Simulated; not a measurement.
CH5AlSSi, SMILES [AlH2][CH]1[SiH2]S1, vertical energies of changing the electron count

With the program through its Python package.

The cells in order, each with its output:

**Cell 1**
```python
import dft as az
```

**Cell 2**
```python
BASIS = '6-31G*'
FUNCTIONAL = 'cam_b3lyp'
```

**Cell 3**
```python
def energy(molecule, charge=0, unpaired=0):
    calc = molecule.calculation().basis(gaussian=BASIS).functional(FUNCTIONAL)
    if charge:
        calc = calc.charge(charge)
    if unpaired:
        calc = calc.spin('collinear', total=unpaired)
    return calc.run(threads=1).report['free_energy_ev']
```

**Cell 4**
```python
molecule = (
    az.Crystal.molecule()
    .atom('Al', [-0.2816, 1.5143, -0.5929])
    .atom('C', [0.5226, -0.2391, -0.5084])
    .atom('Si', [0.0804, -1.1572, 0.9954])
    .atom('S', [-0.5141, -1.5297, -1.0487])
    .atom('H', [-0.7208, 2.1688, -2.0417])
    .atom('H', [-0.7648, 2.3207, 0.7373])
    .atom('H', [1.5906, -0.3877, -0.8648])
    .atom('H', [1.1379, -2.148, 1.4227])
    .atom('H', [-0.9617, -0.5883, 1.8841])
)
```

**Cell 5**
```python
# total-energy differences at one geometry
parent = energy(molecule, 0, 0)
cation = energy(molecule, 1, 1)
print(f'E(N)   = {parent:.5f} eV')
print(f'E(N-1) = {cation:.5f} eV  (1 unpaired)')
print(f'vertical ionisation energy {cation - parent:.3f} eV')
```
Output:
```text
E(N)   = -26425.47422 eV
E(N-1) = -26417.13176 eV  (1 unpaired)
vertical ionisation energy 8.342 eV
```

At this unrelaxed geometry removing an electron costs 8.34 eV.

Reading the output:
- Total energies depend on the basis set; only differences at equal settings carry meaning.
- The geometry is a force-field or estimated start, not a minimum of this method, and the basis set is short of its limit. All parts are taken at fixed geometry, without zero-point energy. At an unrelaxed start these energies can be a whole eV from those at the minimum, and a small affinity can change sign.
- Run time: 12 s on 1 thread of Arm Neoverse V2, with other jobs on the host, peak memory 0.32 GiB.
